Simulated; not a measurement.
# CuSb (zincblende): from the first guess to the electronic structure, part 2 of 2

Task: find the zero-pressure cell of CuSb (zincblende) and describe its electrons. The cell was built by placing the elements on the sites of a structure type; the runs don't test whether it is the stable form.

DFT r²SCAN, scalar-relativistic, plane waves, PAW (the target; the first runs use scalar-relativistic PBE).

### 10 The electronic structure

The input, input.yaml:

```yaml
crystal:
  lattice:
    - [0.0, 2.9001448414, 2.9001448414]
    - [2.9001448414, 0.0, 2.9001448414]
    - [2.9001448414, 2.9001448414, 0.0]
  atoms:
    - { symbol: Cu, position: [0.0, 0.0, 0.0] }
    - { symbol: Sb, position: [0.25, 0.25, 0.25] }
basis:
  ecutwfc: 500
  ecutrho_ratio: 4
kpoints:
  mp_grid: { grid: [10, 10, 10] }
  band_path:
    path:
      - [[0.0, 0.0, 0.0], [-0.5, -0.5, 0.0], [-0.375, -0.375, 0.25]]
      - [[-0.375, 0.0, 0.375], [0.0, 0.0, 0.0], [0.0, 0.0, 0.5], [-0.5, -0.25, 0.25], [-0.5, -0.5, 0.0]]
    npoints: 14
hamiltonian:
  xc: r2scan
scf:
  occupations: { method: gaussian, width: 0.05 }
  n_extra_bands: 11
output:
  forces: true
  stress: true
  eigenvalues: true
  populations: true
  dos: { projected: true, de: 0.02, nscf_kmesh: { grid: [15, 15, 15] } }
  bader: true
  write_density: true
  write_potential: true
  elf: true
  volumetric_format: npy
```

Run with:

```bash
> dft run input.yaml --threads 2 --pin off --max-ram 2662MiB --backend cpu --events-out ev --progress --plain --runs-dir out
```

Output:

```text
Warning: RAYON_NUM_THREADS=2 ignored (pool sized by the plan → 2); use --threads N
scf.n_extra_bands = 11 over 17 filled bands (N_el = 34.0): the run solves 28 bands
Engine: dft, aarch64-unknown-linux-gnu
Pseudopotentials: kind: paw
Pseudopotential: Cu, paw, valence charge 19, recommended cutoff 500 eV (meta_gga), Cu.paw
Pseudopotential: Sb, paw, valence charge 15, recommended cutoff 500 eV (meta_gga), Sb.paw
Functional definition: r2SCAN
  parameter k0 = 0.174
  parameter k1 = 0.065
  parameter a1 = 4.9479
  exchange = r2scan_x(k0 = k0, k1 = k1, a1 = a1)
  correlation = r2scan_c
Crystal: 2 atoms, lattice volume = 48.785 Å³
Basis set: ecut = 500 eV, 1243 PW (Γ), exchange–correlation on 120×120×120 points (64 copies of the dense FFT grid, shifted against one another)
Bands: 28, of which v1, the nominal top of the filled ones, is band 17 counted from 1 (16 counted from 0)
Symmetry: 24 space group operations
Space group: F-43m (ITA 216), of the structure as read, at distance tolerance 3.7e-5 Å
k-points: 47 of 1000 (time reversal used)
Non-local potential: Cu, projectors of the file, l = 0: 3, l = 1: 2, l = 2: 3, l = 3: 1
Non-local potential: Sb, projectors of the file, l = 0: 2, l = 1: 2, l = 2: 2, l = 3: 2
PAW form: soft (Blöchl's): semilocal exchange-correlation on the pseudo side does not see the compensation charge
PAW frozen core: Cu, regenerated for the run's functional (the file was generated under x = pbe(κ = 0.804, μ = 0.2195149727645171), c = pbe(β = 0.06672455060314922))
PAW frozen core: Sb, regenerated for the run's functional (the file was generated under x = pbe(κ = 0.804, μ = 0.2195149727645171), c = pbe(β = 0.06672455060314922))
PAW one-centre angular grid: Cu, 590 points (default); XC on 160 Gauss nodes
PAW one-centre angular grid: Sb, 590 points (default); XC on 160 Gauss nodes
Initial density: superposition of atomic densities (neutral atoms: chi_scale 0, normalization atom), corrected by the library's trained network
Initial wavefunctions: pseudopotential atomic-orbital guess
Functional: x = r2scan, c = r2scan; τ floored in thin density (d = 2e-4 eV/Å³)
SCF iter   1: F=—  HF=-13129.703191 eV  |F-HF|=—  |Δ(HF+E_count)|=         —  Δρ=2.19e-2  dr2=1.50e-1  dr2_τ=2.41e-3  ethr=1.77e-3  ⟨swp⟩=5.8  Hψ=6181  notcnv=0  defer=63
preconditioner: auto → LDOS  [metal: Δε(μ)=0.041 eV  Ē_g=14.798 eV  σ=0.050 eV  W_gap=0.39  n_scr=14 (ndim 8)  ℏωp=21.3 eV  f_vac=0.074  D(μ)=1.33/eV (n_scr^D=14)  β→1.0]
SCF iter   2: F=—  HF=-13129.737230 eV  |F-HF|=—  |Δ(HF+E_count)|=   3.40e-2  Δρ=3.13e-2  dr2=2.61e-1  dr2_τ=1.46e-3  ethr=4.40e-4  ⟨swp⟩=2.6  Hψ=2832  notcnv=0  defer=228
SCF iter   3: F=—  HF=-13129.687426 eV  |F-HF|=—  |Δ(HF+E_count)|=   4.98e-2  Δρ=7.26e-3  dr2=1.25e-2  dr2_τ=5.37e-4  ethr=4.40e-4  ⟨swp⟩=2.0  Hψ=1743  notcnv=0  defer=228
SCF iter   4: F=—  HF=-13129.685336 eV  |F-HF|=—  |Δ(HF+E_count)|=   2.09e-3  Δρ=6.03e-4  dr2=1.82e-4  dr2_τ=7.78e-6  ethr=3.67e-5  ⟨swp⟩=2.1  Hψ=2181  notcnv=0  defer=228
SCF iter   5: F=—  HF=-13129.685446 eV  |F-HF|=—  |Δ(HF+E_count)|=   1.10e-4  Δρ=3.15e-4  dr2=6.16e-5  dr2_τ=4.76e-7  ethr=5.34e-7  ⟨swp⟩=2.0  Hψ=1706  notcnv=0  defer=228
SCF iter   6: F=—  HF=-13129.685427 eV  |F-HF|=—  |Δ(HF+E_count)|=   1.88e-5  Δρ=1.47e-4  dr2=7.25e-6  dr2_τ=4.40e-8  ethr=1.81e-7  ⟨swp⟩=2.0  Hψ=1559  notcnv=0  defer=228
SCF iter   7: F=-13129.685427 eV  HF=-13129.685427 eV  |F-HF|=5.93e-8  |Δ(HF+E_count)|=   4.38e-7  Δρ=8.83e-6  dr2=2.57e-8  dr2_τ=1.27e-9  ethr=2.94e-10  ⟨swp⟩=13.3  Hψ=10340  notcnv=0
SCF 1 converged in 7 iterations: F = -13129.685427 eV  dr2 = 2.57e-8
NSCF: frozen V_eff on 86 k-points
NSCF: frozen V_eff on 120 k-points
SCF converged after 7 iterations
Free energy (F): -13129.685427 eV
Harris-Foulkes:  -13129.685427 eV  (|F-HF|=5.93e-8)
Internal energy: -13129.683693 eV  (E = F + TS)
E sigma→0 (E₀):  -13129.684560 eV
Entropy (-TS):   -0.001734 eV (-0.867 meV/atom)
Fermi energy:    8.832541 eV
--- Per-component energies (eV) ---
  E_band       = -720.397319
  E_kinetic    = 505.121712
  E_local      = -7225.942630  (includes V_loc(G=0)·N_el)
  E_nonlocal   = 758.481849
  E_hartree    = 3225.352397
  E_xc         = -209.956104
  E_vxc        = -226.076117  (∫ρ·V_xc dr)
  E_paw        = -6280.548144  (= ΣΔE_a)
  E_vpaw       = -998.749541  (= ΣTr[D̂ρ^β])
  E_aug_tail   = 0.000150  (compensation charges beyond the density's cutoff)
  E_vtau       = 16.052624  (kinetic-family band-sum trace: ∫τ·v_τ [+ j·A + Jᵃ·Aᵃ] dr)
  E_ewald      = -3902.397853
  E_core_change = 0.204929  (= ΣΔE_core)
  E_smearing   = -0.001734  (= −TS)
  E_closure    = -0.000000  (closes the sum)
  Σ components = -13129.685427   (vs F -13129.685427, Δ=0.00e0)
--- Forces (eV/Å), atoms counted from 1 ---
  atom   1  Cu     0.00000000    -0.00000000     0.00000000
  atom   2  Sb    -0.00000000     0.00000000     0.00000000
  max |Σ_I F_I| component: 1.02e-16 eV/Å
--- Stress (GPa, compression-positive) ---
        0.007931       0.000000       0.000000
       -0.000000       0.007931      -0.000000
        0.000000      -0.000000       0.007931
  P = ⅓ Tr σ = 0.0079 GPa (0.079 kbar)
--- Band table (eV; the first three rows and the last of 47) ---
  k-point 0: bands = ["-107.8247", "-63.6444", "-63.6444", "-63.6444", "-20.4713", "-20.4713", "-20.4713", "-20.4388", "-20.4388", "-2.2526", "5.1455", "5.1455", "5.1455", "5.8136", "5.8136", "11.6222", "11.6222", "11.6222", "14.2202", "14.9996", "14.9996", "14.9996", "18.1750", "20.9453", "20.9453", "20.9958", "20.9958", "20.9958"]
  k-point 1: bands = ["-107.8247", "-63.6444", "-63.6444", "-63.6444", "-20.4712", "-20.4707", "-20.4707", "-20.4387", "-20.4387", "-2.1437", "5.1023", "5.1612", "5.1612", "5.8096", "5.8096", "10.4813", "11.4006", "11.4006", "14.3927", "15.2818", "15.2818", "15.6408", "18.8412", "19.8021", "19.8021", "20.6537", "22.5559", "22.5559"]
  k-point 2: bands = ["-107.8247", "-63.6445", "-63.6444", "-63.6444", "-20.4709", "-20.4694", "-20.4694", "-20.4384", "-20.4384", "-1.8314", "4.9705", "5.1992", "5.1992", "5.8043", "5.8043", "8.7060", "10.9380", "10.9380", "14.0553", "15.7681", "15.7681", "17.1888", "19.1227", "19.3120", "19.3120", "21.6233", "24.4446", "24.4446"]
  k-point 46: bands = ["-107.8246", "-63.6445", "-63.6445", "-63.6444", "-20.4714", "-20.4659", "-20.4602", "-20.4403", "-20.4348", "-0.0494", "4.5285", "5.1121", "5.5583", "5.8020", "5.9871", "6.2531", "7.1586", "7.5479", "15.0926", "15.5131", "17.8295", "17.9394", "23.2644", "23.9963", "24.1919", "24.9312", "26.5658", "27.2464"]
--- Löwdin populations: 2 sites ---
  site symbol       q [e]
     0     Cu     18.4737
     1     Sb     15.3566
  spilling = 0.004990 (of n_electrons = 34.000000)
--- Bader charges: 2 sites ---
  site symbol  charge [e]  shift [e]
     0     Cu     -0.0996     0.0047
     1     Sb      0.0996     0.0047
  estimated error of the sums over rays = 4.7e-4 e
```

Run time: 34 s. Hardware: 2 threads of Arm Neoverse V2, shared host; peak memory 0.48 GiB.

Result: volume 24.393 Å³/atom, pressure 0.01 GPa, a metal on this mesh.

Band energies at the corners of the path (eV from the Fermi level), the three nearest on each side:

| point | filled | empty |
| --- | --- | --- |
| Γ | -3.69 -3.02 -3.02 | 2.79 2.79 2.79 |
| X | -2.66 -0.87 -0.87 | 3.86 4.08 |
| U | -2.60 -1.88 -0.25 | 4.39 |
| K | -2.60 -1.88 -0.25 | 4.39 |
| L | -2.99 -2.99 -2.83 | 1.24 1.24 4.68 |
| W | -2.53 -1.77 -1.31 | 6.91 |


Bands that cross the Fermi level on the path (counted from 0), with the number of crossings: 15: 3, 16: 3, 17: 3.

States per cell in windows of 1 eV (zero at the Fermi level), total and by projection:

| from | to | total | Cu 3d | Sb 5p | Cu 4s |
| --- | --- | --- | --- | --- | --- |
| -7 | -6 | 0.00 | 0.00 | 0.00 | 0.00 |
| -6 | -5 | 0.00 | 0.00 | 0.00 | 0.00 |
| -5 | -4 | 1.80 | 0.57 | 0.91 | 0.27 |
| -4 | -3 | 7.09 | 6.28 | 0.71 | 0.06 |
| -3 | -2 | 2.46 | 2.09 | 0.18 | 0.07 |
| -2 | -1 | 1.18 | 0.38 | 0.65 | 0.04 |
| -1 | 0 | 1.42 | 0.26 | 1.02 | 0.03 |
| 0 | 1 | 1.21 | 0.17 | 0.93 | 0.02 |
| 1 | 2 | 0.69 | 0.08 | 0.55 | 0.01 |
| 2 | 3 | 0.15 | 0.02 | 0.12 | 0.00 |
| 3 | 4 | 0.02 | 0.00 | 0.00 | 0.00 |
| 4 | 5 | 0.59 | 0.01 | 0.08 | 0.10 |
| 5 | 6 | 1.49 | 0.01 | 0.21 | 0.32 |

Below -7 eV the file holds 1.6 more states, down to its end at -10 eV.

The projection uses the shells of the potentials' files: it has no valence p orbitals on Cu, so such weight is missing from the shares.

The maps below are laid out on this run's own conventional cell (a, b, c = 5.800, 5.800, 5.800 Å).

Density in a lattice plane of the grid's cell (edges 5.80 and 5.80 Å, at 0.000 of the third edge), which holds Cu.

Values in e/Å³, 12 rows by 12 columns:
```
11.36  2.72  0.29  0.13  0.07  0.04  0.03  0.04  0.07  0.13  0.29  2.70
 0.40  0.29  0.20  0.15  0.10  0.07  0.06  0.07  0.10  0.15  0.20  0.29
 0.12  0.13  0.15  0.16  0.15  0.13  0.12  0.13  0.15  0.16  0.15  0.13
 0.06  0.07  0.10  0.15  0.20  0.29  0.40  0.29  0.20  0.15  0.10  0.07
 0.03  0.04  0.07  0.13  0.29  2.72 11.35  2.70  0.29  0.13  0.07  0.04
 0.02  0.03  0.06  0.12  0.40 11.36 70.19 11.35  0.40  0.12  0.06  0.03
 0.03  0.04  0.07  0.13  0.29  2.70 11.36  2.72  0.29  0.13  0.07  0.04
 0.06  0.07  0.10  0.15  0.20  0.29  0.40  0.29  0.20  0.15  0.10  0.07
 0.12  0.13  0.15  0.16  0.15  0.13  0.12  0.13  0.15  0.16  0.15  0.13
 0.40  0.29  0.20  0.15  0.10  0.07  0.06  0.07  0.10  0.15  0.20  0.29
11.35  2.70  0.29  0.13  0.07  0.04  0.03  0.04  0.07  0.13  0.29  2.72
70.19 11.35  0.40  0.12  0.06  0.03  0.02  0.03  0.06  0.12  0.40 11.36
```
Columns run along the first of these edges and rows up along the second, over one cell in 12 and 12 even steps from the bottom left corner. Atoms in the plane (fractional): Cu at (0.00, 0.00), Cu at (0.50, 0.50).

ELF in the same plane.

Values, 12 rows by 12 columns:
```
0.41 0.23 0.20 0.32 0.21 0.08 0.04 0.08 0.21 0.32 0.20 0.23
0.17 0.20 0.39 0.46 0.37 0.21 0.13 0.21 0.37 0.46 0.39 0.20
0.23 0.32 0.46 0.49 0.46 0.32 0.23 0.32 0.46 0.49 0.46 0.32
0.13 0.21 0.37 0.46 0.39 0.20 0.17 0.20 0.39 0.46 0.37 0.21
0.04 0.08 0.21 0.32 0.20 0.23 0.41 0.23 0.20 0.32 0.21 0.08
0.02 0.04 0.13 0.23 0.17 0.41 0.93 0.41 0.17 0.23 0.13 0.04
0.04 0.08 0.21 0.32 0.20 0.23 0.41 0.23 0.20 0.32 0.21 0.08
0.13 0.21 0.37 0.46 0.39 0.20 0.17 0.20 0.39 0.46 0.37 0.21
0.23 0.32 0.46 0.49 0.46 0.32 0.23 0.32 0.46 0.49 0.46 0.32
0.17 0.20 0.39 0.46 0.37 0.21 0.13 0.21 0.37 0.46 0.39 0.20
0.41 0.23 0.20 0.32 0.21 0.08 0.04 0.08 0.21 0.32 0.20 0.23
0.93 0.41 0.17 0.23 0.13 0.04 0.02 0.04 0.13 0.23 0.17 0.41
```
Columns run along the first of these edges and rows up along the second, over one cell in 12 and 12 even steps from the bottom left corner. Atoms in the plane (fractional): Cu at (0.00, 0.00), Cu at (0.50, 0.50).

Both are smooth fields of the valence electrons: close to the nuclei they are not physical.

Maxima of ELF outside the ion cores: 0.54 between the atoms, 1.3 Å from Sb.

ELF in the plane through atom 1 (Cu) and two of its nearest Sb neighbours, 7.2 Å on a side, that atom in the middle and its first bond to the right.

Ten even steps from ' ' (0.00) to '@' (0.93):
```
++==--::::--==========++++--..      ..::::::::....
::::....::==++==--------==++--..      ....::::....
--==--::::++==--..    ::--====::            ..    
##@@**::::++==::        --====::                  
==**--::::++==::      ::--====::          ....    
::::....::++++==--::----==++==::....::--------::..
::......::--==++++++++++==--::::--==========++++==
::..........::--==--::::::....::==++==--------==++
            ..::::..::--++--::::====--..    ..--==
              ......::**@@**::::====::        --==
..            ......::--++--::::====--..    ..--==
--::..        ..::::..........::==++==--------==++
++++--..      ..::::::::......::--==++++++++====--
--==++--..      ..................::--==--::::::::
::--====..                          ..::..::--++==
..--====..                          ......::**@@##
::==++==..        ......            ..::..::--==--
==++++--......::--====----....      ..::::........
==--::::::--==++======++++==::      ....::::::....
```
Atoms in the plane (Å from the middle): Sb (2.5, 0.0), Cu (3.3, -2.4), Sb (-0.8, 2.4), Cu (0.0, 0.0), Cu (-3.3, 2.4).

### 11 Outcome

The summary covers parts 1 to 2. Changes of volume or cell count from the first structure of part 1.

```
                     quantity                                                                      value
                  space group                                                            F-43m (No. 216)
            conventional cell  a = 5.800 Å, b = 5.800 Å, c = 5.800 Å, α = 90.00°, β = 90.00°, γ = 90.00°
                       volume                                                             24.393 Å³/atom
                     pressure                                                                   0.01 GPa
                          gap                                                               none (metal)
    states at the Fermi level                                                        1.3 per eV per cell
                Bader charges                                                       Cu -0.10; Sb +0.10 e
highest ELF outside the cores                                                  0.54, about 1.3 Å from Sb
```

In words: From the first run shown, the volume went from 18.52 to 24.39 Å³/atom (+31.7 %) in 7 runs, where the pressure is zero within 0.01 GPa. r²SCAN puts the volume about 3 % below the PBE estimate, which also had a coarser mesh. Bands cross the Fermi level, so it is a metal at this level; the largest share of the states at the Fermi level is Sb 5p (79 % of the projected weight). The Bader charges are near zero. Spin–orbit coupling is left out, though the cell holds Sb; it can open a gap where p bands cross.
